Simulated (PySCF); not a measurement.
**CH₉Ge₂P: core binding energies at several levels of theory**

How much do the core binding energies of CH₉Ge₂P (`[PH2][GeH2][CH2][GeH3]`) depend on the level of theory, and what does each level cost?

The runs use PySCF 2.14.0, with density-fitted response routines of our own; the level of theory stands in each step. All values are computed, except where a source is named. Atoms are numbered from 0 throughout.

**1. The starting structure**

13 atoms, charge 0, multiplicity 1; geometry from: GFN2-xTB. The atoms were then displaced at random by about 0.01 Å, so the start is not that level's minimum.

Bonds of the start (Å): P0–Ge1 2.31, Ge1–C2 1.99, C2–Ge3 1.95, P0–H4 1.41, P0–H5 1.38, Ge1–H6 1.52, Ge1–H7 1.53, C2–H8 1.11, C2–H9 1.07, Ge3–H10 1.48, Ge3–H11 1.53, Ge3–H12 1.51.

**2. Geometry optimisation at PBE0-D3(BJ)/def2-SVP**

The job: settings as JSON, then the geometry in Å.

```
{"job": {"xc": "PBE0", "basis": "def2-SVP", "d3": "d3bj", "grid": 1, "shake": 0.01, "kind": "geom"}, "charge": 0, "multiplicity": 1}
P      2.399240    -0.120690     0.858610
Ge     0.892720    -0.697850    -0.797870
C     -0.962420    -0.850630    -0.091610
Ge    -1.641690     0.861790     0.537570
H      1.941820     1.216600     0.849610
H      3.389420     0.186270    -0.054970
H      1.300250    -2.044110    -1.372320
H      0.897600     0.236440    -2.003230
H     -0.943030    -1.554910     0.762130
H     -1.594180    -1.258430    -0.847360
H     -0.907900     1.397720     1.708640
H     -3.092350     0.706210     0.988740
H     -1.673650     1.904700    -0.548270
```

Command:

```bash
$ OMP_NUM_THREADS=1 python probes_run.py task.json out
```

One launch serves the whole session: the jobs run in the order shown.

Log:

```text
step   0  E = -4537.51104999  max force = 0.029384
step   1  E = -4537.51698243  max force = 0.007493
step   2  E = -4537.51743341  max force = 0.002236
step   3  E = -4537.51747425  max force = 0.000525
step   4  E = -4537.51748846  max force = 0.000555
step   5  E = -4537.51749123  max force = 0.000693
step   6  E = -4537.51749258  max force = 0.000702
step   7  E = -4537.51750122  max force = 0.000412
optimisation converged
```

It took 83 s on 1 thread of Arm Neoverse V1, shared host; peak memory 0.58 GiB.

Step by step:

```
step  energy from step 0 (eV)  largest force component (eV/Å)
   0                   0.0000                          1.5110
   1                  -0.1614                          0.3853
   2                  -0.1737                          0.1150
   3                  -0.1748                          0.0270
   4                  -0.1752                          0.0285
   5                  -0.1753                          0.0356
   6                  -0.1753                          0.0361
   7                  -0.1755                          0.0212
```

Distances of close pairs at the start and the end, largest changes first:

```
   bond  before (Å)  after (Å)  change (Å)
Ge3–H10       1.482      1.542      +0.060
  P0–H5       1.382      1.430      +0.048
  C2–H9       1.066      1.102      +0.036
Ge3–H12       1.506      1.542      +0.036
 Ge1–C2       1.991      1.957      -0.034
 Ge1–H6       1.519      1.544      +0.025
 Ge1–H7       1.525      1.544      +0.019
  P0–H4       1.413      1.429      +0.016
```

The next job starts from the end point, and lists it.

```
                         at the end point                value
  point group (found at 0.08 Å tolerance)                   C1
rotational constants (GHz, main isotopes)  3.258, 0.901, 0.745
                        dipole moment (D)                 0.93
```

**3. Core holes by ΔSCF: SCAN, X2C**

The job: settings as JSON, then the geometry in Å.

```
{"job": {"kind": "xps"}, "charge": 0, "multiplicity": 1}
P      2.583402     0.462194     0.727304
Ge     1.050510    -0.301010    -0.849704
C     -0.679772    -0.546323     0.030762
Ge    -1.447431     1.096702     0.767809
H      2.108336     1.809844     0.699217
H      3.601579     0.712185    -0.244664
H      1.583876    -1.652646    -1.371522
H      0.897292     0.668165    -2.041625
H     -0.554923    -1.269722     0.851867
H     -1.387757    -0.980968    -0.693209
H     -0.563186     1.607539     1.922916
H     -2.869087     0.836295     1.302440
H     -1.512774     2.185905    -0.321289
```

Method: delta-SCF UKS SCAN, pcX-2 on the ionised atom, pcseg-1 elsewhere, spin-free X2C.

Log:

```text
ground state, core basis on atom 0 (P), 173 functions
  cycle   1  E = -4573.59257598  |g| = 4.10e-01
  cycle   2  E = -4573.53629816  |g| = 5.79e-01
  cycle   3  E = -4573.63427059  |g| = 7.60e-02
  cycle   4  E = -4573.63608506  |g| = 2.88e-02
  cycle   5  E = -4573.63632505  |g| = 7.36e-03
  cycle   6  E = -4573.63634272  |g| = 2.36e-03
  cycle   7  E = -4573.63634579  |g| = 4.59e-04
  E(ground) = -4573.89263299 Eh
hole in P 1s of atom 0
  cycle   1  E = -4493.47765816  |g| = 4.72e+00
  cycle   2  E = -4491.84771837  |g| = 2.51e+00
  cycle   3  E = -4481.99180611  |g| = 2.54e+00
  cycle   4  E = -4494.50488705  |g| = 4.32e-01
  cycle   5  E = -4494.54106720  |g| = 3.99e-01
  cycle   6  E = -4494.63203052  |g| = 7.23e-02
  cycle   7  E = -4494.63398060  |g| = 4.32e-02
  cycle   8  E = -4494.63505774  |g| = 7.81e-03
  cycle   9  E = -4494.63509583  |g| = 2.45e-03
  cycle  10  E = -4494.63510014  |g| = 7.07e-04
  cycle  11  E = -4494.63509793  |g| = 2.45e-04
  E(ion) = -4494.89215346 Eh   <S^2> = 0.7520   hole on atom = 1.000   binding energy = 2149.713 eV
hole in P 2p of atom 0
  cycle   1  E = -4568.21532565  |g| = 1.38e+00
  cycle   2  E = -4566.50272666  |g| = 1.68e+00
  cycle   3  E = -4568.31755100  |g| = 5.75e-01
  cycle   4  E = -4568.59901092  |g| = 1.48e-01
  cycle   5  E = -4568.60280732  |g| = 1.29e-01
  cycle   6  E = -4568.61240885  |g| = 3.05e-02
  cycle   7  E = -4568.61292294  |g| = 1.05e-02
  cycle   8  E = -4568.61299510  |g| = 3.61e-03
  cycle   9  E = -4568.61300628  |g| = 1.01e-03
  cycle  10  E = -4568.61300614  |g| = 5.30e-04
  cycle  11  E = -4568.61300694  |g| = 1.86e-04
  E(ion) = -4568.87986030 Eh   <S^2> = 0.7536   hole on atom = 1.002   binding energy = 136.404 eV
  2p3/2 = 136.172 eV   2p1/2 = 137.064 eV
ground state, core basis on atom 2 (C), 162 functions
  cycle   1  E = -4573.52438849  |g| = 6.83e-02
  cycle   2  E = -4573.52383960  |g| = 5.39e-02
  cycle   3  E = -4573.52474269  |g| = 2.39e-02
  cycle   4  E = -4573.52494460  |g| = 6.90e-03
  cycle   5  E = -4573.52496108  |g| = 1.06e-03
  cycle   6  E = -4573.52496460  |g| = 1.85e-04
  E(ground) = -4573.81126468 Eh
hole in C 1s of atom 2
  cycle   1  E = -4562.26757513  |g| = 1.52e+00
  cycle   2  E = -4561.24727974  |g| = 1.99e+00
  cycle   3  E = -4562.79781544  |g| = 3.72e-01
  cycle   4  E = -4562.85393871  |g| = 1.41e-01
  cycle   5  E = -4562.86520591  |g| = 5.22e-02
  cycle   6  E = -4562.86699855  |g| = 9.86e-03
  cycle   7  E = -4562.86706514  |g| = 4.42e-03
  cycle   8  E = -4562.86708360  |g| = 1.24e-03
  cycle   9  E = -4562.86708627  |g| = 5.90e-04
  cycle  10  E = -4562.86708394  |g| = 1.58e-04
  E(ion) = -4563.15301262 Eh   <S^2> = 0.7707   hole on atom = 1.000   binding energy = 290.026 eV
```

Wall time 21 s (1 thread of Arm Neoverse V1, shared host); peak memory 0.52 GiB.

Binding energies by hole, beside the orbital energy of the ground state; the difference holds orbital relaxation and, for a density functional, its self-interaction error:

```
     hole  stands for                   environment  ΔSCF (eV; 2p as the shell's mean)  −ε (eV)   ⟨S²⟩
P1s on P0          P0  phosphorus bonded to Ge, 2 H                            2149.71   2092.7  0.752
P2p on P0          P0  phosphorus bonded to Ge, 2 H                             136.47    125.7  0.754
C1s on C2          C2        sp3 CH2 bonded to 2 Ge                             290.03    274.0  0.771
```

With the spin-orbit splitting: P0 2p3/2 136.17, 2p1/2 137.06 eV. The table gives each 2p level as the mean over the whole 2p shell (two parts 2p3/2, one part 2p1/2), which differs a little from the single hole in the log.

**4. Core holes by ΔSCF: B3LYP, X2C**

Settings changed since step 3:

```diff
@@ -1,2 +1,2 @@
-{"job": {"kind": "xps"}, "charge": 0, "multiplicity": 1}
+{"job": {"kind": "xps", "xc": "B3LYP"}, "charge": 0, "multiplicity": 1}
 P      2.583402     0.462194     0.727304
```

Level: delta-SCF UKS B3LYP, pcX-2 on the ionised atom, pcseg-1 elsewhere, spin-free X2C.

Log:

```text
ground state, core basis on atom 0 (P), 173 functions
  cycle   1  E = -4573.79021853  |g| = 3.33e-01
  cycle   2  E = -4573.76513010  |g| = 4.39e-01
  cycle   3  E = -4573.81895849  |g| = 5.08e-02
  cycle   4  E = -4573.81968105  |g| = 1.89e-02
  cycle   5  E = -4573.81978513  |g| = 3.71e-03
  cycle   6  E = -4573.81978691  |g| = 9.56e-04
  cycle   7  E = -4573.81978710  |g| = 1.25e-04
  E(ground) = -4573.82746763 Eh
hole in P 1s of atom 0
  cycle   1  E = -4493.73203373  |g| = 4.76e+00
  cycle   2  E = -4493.44650326  |g| = 2.31e+00
  cycle   3  E = -4494.15950160  |g| = 1.01e+00
  cycle   4  E = -4494.81618818  |g| = 3.27e-01
  cycle   5  E = -4494.87335767  |g| = 1.28e-01
  cycle   6  E = -4494.88229477  |g| = 4.21e-02
  cycle   7  E = -4494.88322906  |g| = 1.31e-02
  cycle   8  E = -4494.88333578  |g| = 2.03e-03
  cycle   9  E = -4494.88333862  |g| = 7.35e-04
  cycle  10  E = -4494.88333807  |g| = 2.05e-04
  E(ion) = -4494.89104035 Eh   <S^2> = 0.7518   hole on atom = 1.000   binding energy = 2147.970 eV
hole in P 2p of atom 0
  cycle   1  E = -4568.42428677  |g| = 1.37e+00
  cycle   2  E = -4568.36125758  |g| = 1.14e+00
  cycle   3  E = -4568.78696074  |g| = 1.94e-01
  cycle   4  E = -4568.80837449  |g| = 9.06e-02
  cycle   5  E = -4568.81261995  |g| = 3.65e-02
  cycle   6  E = -4568.81336936  |g| = 4.46e-03
  cycle   7  E = -4568.81338056  |g| = 8.03e-04
  cycle   8  E = -4568.81338139  |g| = 2.41e-04
  E(ion) = -4568.82104413 Eh   <S^2> = 0.7525   hole on atom = 1.002   binding energy = 136.232 eV
  2p3/2 = 135.997 eV   2p1/2 = 136.882 eV
ground state, core basis on atom 2 (C), 162 functions
  cycle   1  E = -4573.72685048  |g| = 4.36e-02
  cycle   2  E = -4573.72678484  |g| = 2.40e-02
  cycle   3  E = -4573.72685958  |g| = 1.82e-02
  cycle   4  E = -4573.72694915  |g| = 2.56e-03
  cycle   5  E = -4573.72695236  |g| = 2.93e-04
  E(ground) = -4573.73446385 Eh
hole in C 1s of atom 2
  cycle   1  E = -4562.47683271  |g| = 1.52e+00
  cycle   2  E = -4561.67266475  |g| = 1.91e+00
  cycle   3  E = -4563.02931881  |g| = 2.90e-01
  cycle   4  E = -4563.06532123  |g| = 7.66e-02
  cycle   5  E = -4563.06856796  |g| = 2.14e-02
  cycle   6  E = -4563.06889268  |g| = 3.66e-03
  cycle   7  E = -4563.06890161  |g| = 1.44e-03
  cycle   8  E = -4563.06890508  |g| = 6.00e-04
  cycle   9  E = -4563.06890743  |g| = 1.72e-04
  E(ion) = -4563.07642827 Eh   <S^2> = 0.7617   hole on atom = 1.000   binding energy = 290.020 eV
```

It took 33 s on 1 thread of Arm Neoverse V1, shared host; peak memory 0.71 GiB.

The holes in one table. −ε is the ground-state orbital energy:

```
     hole  stands for                   environment  ΔSCF (eV; 2p as the shell's mean)  −ε (eV)   ⟨S²⟩
P1s on P0          P0  phosphorus bonded to Ge, 2 H                            2147.97   2102.2  0.752
P2p on P0          P0  phosphorus bonded to Ge, 2 H                             136.29    127.9  0.752
C1s on C2          C2        sp3 CH2 bonded to 2 Ge                             290.02    277.2  0.762
```

With the spin-orbit splitting: P0 2p3/2 136.00, 2p1/2 136.88 eV. The table gives each 2p level as the mean over the whole 2p shell (two parts 2p3/2, one part 2p1/2), which differs a little from the single hole in the log.

**5. Core-electron binding energies: PBE0, X2C**

Settings changed since step 4:

```diff
@@ -1,2 +1,2 @@
-{"job": {"kind": "xps", "xc": "B3LYP"}, "charge": 0, "multiplicity": 1}
+{"job": {"kind": "xps", "xc": "PBE0"}, "charge": 0, "multiplicity": 1}
 P      2.583402     0.462194     0.727304
```

With the program's defaults for keys left out, this is: delta-SCF UKS PBE0, pcX-2 on the ionised atom, pcseg-1 elsewhere, spin-free X2C.

Log:

```text
ground state, core basis on atom 0 (P), 173 functions
  cycle   1  E = -4572.95682459  |g| = 2.87e-01
  cycle   2  E = -4572.94601893  |g| = 3.41e-01
  cycle   3  E = -4572.97830243  |g| = 4.15e-02
  cycle   4  E = -4572.97876131  |g| = 1.57e-02
  cycle   5  E = -4572.97883109  |g| = 3.11e-03
  cycle   6  E = -4572.97883551  |g| = 6.46e-04
  cycle   7  E = -4572.97883366  |g| = 1.05e-04
  E(ground) = -4572.98501421 Eh
hole in P 1s of atom 0
  cycle   1  E = -4492.91757435  |g| = 4.76e+00
  cycle   2  E = -4493.32531291  |g| = 1.98e+00
  cycle   3  E = -4493.84010710  |g| = 6.32e-01
  cycle   4  E = -4494.03863802  |g| = 2.17e-01
  cycle   5  E = -4494.06710463  |g| = 5.38e-02
  cycle   6  E = -4494.06853370  |g| = 1.71e-02
  cycle   7  E = -4494.06869040  |g| = 4.23e-03
  cycle   8  E = -4494.06869969  |g| = 4.04e-04
  E(ion) = -4494.07491810 Eh   <S^2> = 0.7519   hole on atom = 1.000   binding energy = 2147.253 eV
hole in P 2p of atom 0
  cycle   1  E = -4567.59273122  |g| = 1.36e+00
  cycle   2  E = -4567.62397524  |g| = 1.03e+00
  cycle   3  E = -4567.96360426  |g| = 1.59e-01
  cycle   4  E = -4567.97820123  |g| = 7.06e-02
  cycle   5  E = -4567.98088861  |g| = 2.55e-02
  cycle   6  E = -4567.98124807  |g| = 3.60e-03
  cycle   7  E = -4567.98125706  |g| = 7.20e-04
  cycle   8  E = -4567.98125659  |g| = 2.18e-04
  E(ion) = -4567.98743420 Eh   <S^2> = 0.7529   hole on atom = 1.002   binding energy = 135.991 eV
  2p3/2 = 135.755 eV   2p1/2 = 136.637 eV
ground state, core basis on atom 2 (C), 162 functions
  cycle   1  E = -4572.88651275  |g| = 5.81e-02
  cycle   2  E = -4572.88648862  |g| = 1.88e-02
  cycle   3  E = -4572.88646232  |g| = 2.10e-02
  cycle   4  E = -4572.88658572  |g| = 1.15e-03
  cycle   5  E = -4572.88658525  |g| = 1.97e-04
  E(ground) = -4572.89258963 Eh
hole in C 1s of atom 2
  cycle   1  E = -4561.65364356  |g| = 1.52e+00
  cycle   2  E = -4561.02573358  |g| = 1.78e+00
  cycle   3  E = -4562.20895842  |g| = 2.78e-01
  cycle   4  E = -4562.24294942  |g| = 6.50e-02
  cycle   5  E = -4562.24525984  |g| = 1.71e-02
  cycle   6  E = -4562.24546556  |g| = 3.40e-03
  cycle   7  E = -4562.24547763  |g| = 1.46e-03
  cycle   8  E = -4562.24548114  |g| = 6.30e-04
  cycle   9  E = -4562.24548163  |g| = 1.63e-04
  E(ion) = -4562.25150020 Eh   <S^2> = 0.7656   hole on atom = 1.000   binding energy = 289.559 eV
```

It took 31 s on 1 thread of Arm Neoverse V1, shared host; peak memory 0.71 GiB.

The holes in one table. −ε is the ground-state orbital energy:

```
     hole  stands for                   environment  ΔSCF (eV; 2p as the shell's mean)  −ε (eV)   ⟨S²⟩
P1s on P0          P0  phosphorus bonded to Ge, 2 H                            2147.25   2106.4  0.752
P2p on P0          P0  phosphorus bonded to Ge, 2 H                             136.05    128.9  0.753
C1s on C2          C2        sp3 CH2 bonded to 2 Ge                             289.56    278.7  0.766
```

With the spin-orbit splitting: P0 2p3/2 135.76, 2p1/2 136.64 eV. The table gives each 2p level as the mean over the whole 2p shell (two parts 2p3/2, one part 2p1/2), which differs a little from the single hole in the log.

**6. Core-electron binding energies: PBE, X2C**

Settings changed since step 5:

```diff
@@ -1,2 +1,2 @@
-{"job": {"kind": "xps", "xc": "PBE0"}, "charge": 0, "multiplicity": 1}
+{"job": {"kind": "xps", "xc": "PBE"}, "charge": 0, "multiplicity": 1}
 P      2.583402     0.462194     0.727304
```

Level: delta-SCF UKS PBE, pcX-2 on the ionised atom, pcseg-1 elsewhere, spin-free X2C.

Log:

```text
ground state, core basis on atom 0 (P), 173 functions
  cycle   1  E = -4572.79811243  |g| = 4.28e-01
  cycle   2  E = -4572.70002148  |g| = 7.02e-01
  cycle   3  E = -4572.84375511  |g| = 9.80e-02
  cycle   4  E = -4572.84657813  |g| = 3.26e-02
  cycle   5  E = -4572.84688948  |g| = 8.32e-03
  cycle   6  E = -4572.84690589  |g| = 2.89e-03
  cycle   7  E = -4572.84690837  |g| = 4.57e-04
  E(ground) = -4572.85544119 Eh
hole in P 1s of atom 0
  cycle   1  E = -4492.82343301  |g| = 4.79e+00
  cycle   2  E = -4489.95780833  |g| = 3.02e+00
  cycle   3  E = -4479.60982547  |g| = 2.65e+00
  cycle   4  E = -4489.24947686  |g| = 1.69e+00
  cycle   5  E = -4493.84766807  |g| = 4.33e-01
  cycle   6  E = -4493.84061477  |g| = 4.55e-01
  cycle   7  E = -4493.97351454  |g| = 1.01e-01
  cycle   8  E = -4493.98012131  |g| = 6.19e-02
  cycle   9  E = -4493.98270421  |g| = 1.34e-02
  cycle  10  E = -4493.98281428  |g| = 4.67e-03
  cycle  11  E = -4493.98282994  |g| = 9.69e-04
  cycle  12  E = -4493.98283013  |g| = 1.83e-04
  E(ion) = -4493.99140905 Eh   <S^2> = 0.7514   hole on atom = 1.000   binding energy = 2146.000 eV
hole in P 2p of atom 0
  cycle   1  E = -4567.47197876  |g| = 1.38e+00
  cycle   2  E = -4565.31162063  |g| = 1.87e+00
  cycle   3  E = -4567.53215284  |g| = 6.05e-01
  cycle   4  E = -4567.84350763  |g| = 1.77e-01
  cycle   5  E = -4567.84561687  |g| = 1.70e-01
  cycle   6  E = -4567.86212556  |g| = 3.27e-02
  cycle   7  E = -4567.86280287  |g| = 9.87e-03
  cycle   8  E = -4567.86286360  |g| = 2.28e-03
  cycle   9  E = -4567.86286580  |g| = 7.39e-04
  cycle  10  E = -4567.86286548  |g| = 1.73e-04
  E(ion) = -4567.87139464 Eh   <S^2> = 0.7517   hole on atom = 1.002   binding energy = 135.623 eV
  2p3/2 = 135.395 eV   2p1/2 = 136.286 eV
ground state, core basis on atom 2 (C), 162 functions
  cycle   1  E = -4572.75326583  |g| = 7.29e-02
  cycle   2  E = -4572.75302433  |g| = 3.52e-02
  cycle   3  E = -4572.75283923  |g| = 4.39e-02
  cycle   4  E = -4572.75338410  |g| = 4.90e-03
  cycle   5  E = -4572.75339092  |g| = 7.79e-04
  cycle   6  E = -4572.75339258  |g| = 1.02e-04
  E(ground) = -4572.76170452 Eh
hole in C 1s of atom 2
  cycle   1  E = -4561.53237843  |g| = 1.53e+00
  cycle   2  E = -4559.67907621  |g| = 2.40e+00
  cycle   3  E = -4562.02813344  |g| = 3.92e-01
  cycle   4  E = -4562.07830661  |g| = 2.48e-01
  cycle   5  E = -4562.12127869  |g| = 7.60e-02
  cycle   6  E = -4562.12516782  |g| = 9.41e-03
  cycle   7  E = -4562.12522691  |g| = 3.72e-03
  cycle   8  E = -4562.12523717  |g| = 9.53e-04
  cycle   9  E = -4562.12523938  |g| = 4.34e-04
  E(ion) = -4562.13357316 Eh   <S^2> = 0.7625   hole on atom = 1.000   binding energy = 289.206 eV
```

Wall time 14 s (1 thread of Arm Neoverse V1, shared host); peak memory 0.52 GiB.

The holes in one table. −ε is the ground-state orbital energy:

```
     hole  stands for                   environment  ΔSCF (eV; 2p as the shell's mean)  −ε (eV)   ⟨S²⟩
P1s on P0          P0  phosphorus bonded to Ge, 2 H                            2146.00   2081.4  0.751
P2p on P0          P0  phosphorus bonded to Ge, 2 H                             135.69    122.8  0.752
C1s on C2          C2        sp3 CH2 bonded to 2 Ge                             289.21    269.5  0.763
```

With the spin-orbit splitting: P0 2p3/2 135.39, 2p1/2 136.29 eV. The table gives each 2p level as the mean over the whole 2p shell (two parts 2p3/2, one part 2p1/2), which differs a little from the single hole in the log.

**7. Core holes by ΔSCF: HF, X2C**

Settings changed since step 6:

```diff
@@ -1,2 +1,2 @@
-{"job": {"kind": "xps", "xc": "PBE"}, "charge": 0, "multiplicity": 1}
+{"job": {"kind": "xps", "xc": "HF"}, "charge": 0, "multiplicity": 1}
 P      2.583402     0.462194     0.727304
```

With the program's defaults for keys left out, this is: delta-SCF UKS HF, pcX-2 on the ionised atom, pcseg-1 elsewhere, spin-free X2C.

Log:

```text
ground state, core basis on atom 0 (P), 173 functions
  cycle   1  E = -4569.26188360  |g| = 2.99e-01
  cycle   2  E = -4569.30419321  |g| = 9.35e-02
  cycle   3  E = -4569.30804589  |g| = 3.30e-02
  cycle   4  E = -4569.30855256  |g| = 7.83e-03
  cycle   5  E = -4569.30858366  |g| = 2.68e-03
  cycle   6  E = -4569.30858888  |g| = 7.29e-04
  cycle   7  E = -4569.30858932  |g| = 2.14e-04
  E(ground) = -4569.30858932 Eh
hole in P 1s of atom 0
  cycle   1  E = -4489.14754035  |g| = 4.68e+00
  cycle   2  E = -4490.14044218  |g| = 1.09e+00
  cycle   3  E = -4490.26977767  |g| = 1.10e-01
  cycle   4  E = -4490.27347162  |g| = 2.04e-02
  cycle   5  E = -4490.27369658  |g| = 5.38e-03
  cycle   6  E = -4490.27373829  |g| = 2.95e-03
  cycle   7  E = -4490.27375392  |g| = 1.72e-03
  cycle   8  E = -4490.27376310  |g| = 8.35e-04
  cycle   9  E = -4490.27376565  |g| = 3.17e-04
  E(ion) = -4490.27376565 Eh   <S^2> = 0.7552   hole on atom = 1.000   binding energy = 2150.647 eV
hole in P 2p of atom 0
  cycle   1  E = -4563.93277227  |g| = 1.34e+00
  cycle   2  E = -4564.26561921  |g| = 4.82e-01
  cycle   3  E = -4564.31356094  |g| = 2.91e-02
  cycle   4  E = -4564.31421351  |g| = 1.16e-02
  cycle   5  E = -4564.31435432  |g| = 5.55e-03
  cycle   6  E = -4564.31441019  |g| = 2.89e-03
  cycle   7  E = -4564.31442796  |g| = 1.55e-03
  cycle   8  E = -4564.31443529  |g| = 7.75e-04
  cycle   9  E = -4564.31443741  |g| = 2.60e-04
  E(ion) = -4564.31443741 Eh   <S^2> = 0.7610   hole on atom = 1.002   binding energy = 135.898 eV
  2p3/2 = 135.626 eV   2p1/2 = 136.478 eV
ground state, core basis on atom 2 (C), 162 functions
  cycle   1  E = -4569.21745945  |g| = 3.07e-02
  cycle   2  E = -4569.21762164  |g| = 5.44e-03
  cycle   3  E = -4569.21763276  |g| = 2.50e-03
  cycle   4  E = -4569.21763491  |g| = 5.95e-04
  cycle   5  E = -4569.21763519  |g| = 1.35e-04
  E(ground) = -4569.21763519 Eh
hole in C 1s of atom 2
  cycle   1  E = -4557.98013761  |g| = 1.50e+00
  cycle   2  E = -4558.29110841  |g| = 8.87e-01
  cycle   3  E = -4558.56457240  |g| = 1.14e-01
  cycle   4  E = -4558.57045661  |g| = 2.15e-02
  cycle   5  E = -4558.57114663  |g| = 1.29e-02
  cycle   6  E = -4558.57157132  |g| = 5.08e-03
  cycle   7  E = -4558.57164230  |g| = 1.34e-03
  cycle   8  E = -4558.57164589  |g| = 3.68e-04
  E(ion) = -4558.57164589 Eh   <S^2> = 0.7920   hole on atom = 1.000   binding energy = 289.692 eV
```

Run time: 23 s. Hardware: 1 thread of Arm Neoverse V1, shared host; peak memory 0.63 GiB.

The holes in one table. −ε is the ground-state orbital energy:

```
     hole  stands for                   environment  ΔSCF (eV; 2p as the shell's mean)  −ε (eV)   ⟨S²⟩
P1s on P0          P0  phosphorus bonded to Ge, 2 H                            2150.65   2181.3  0.755
P2p on P0          P0  phosphorus bonded to Ge, 2 H                             135.91    146.3  0.761
C1s on C2          C2        sp3 CH2 bonded to 2 Ge                             289.69    305.8  0.792
```

With the spin-orbit splitting: P0 2p3/2 135.63, 2p1/2 136.48 eV. The table gives each 2p level as the mean over the whole 2p shell (two parts 2p3/2, one part 2p1/2), which differs a little from the single hole in the log.

(Part 1 of 2 ends here.)
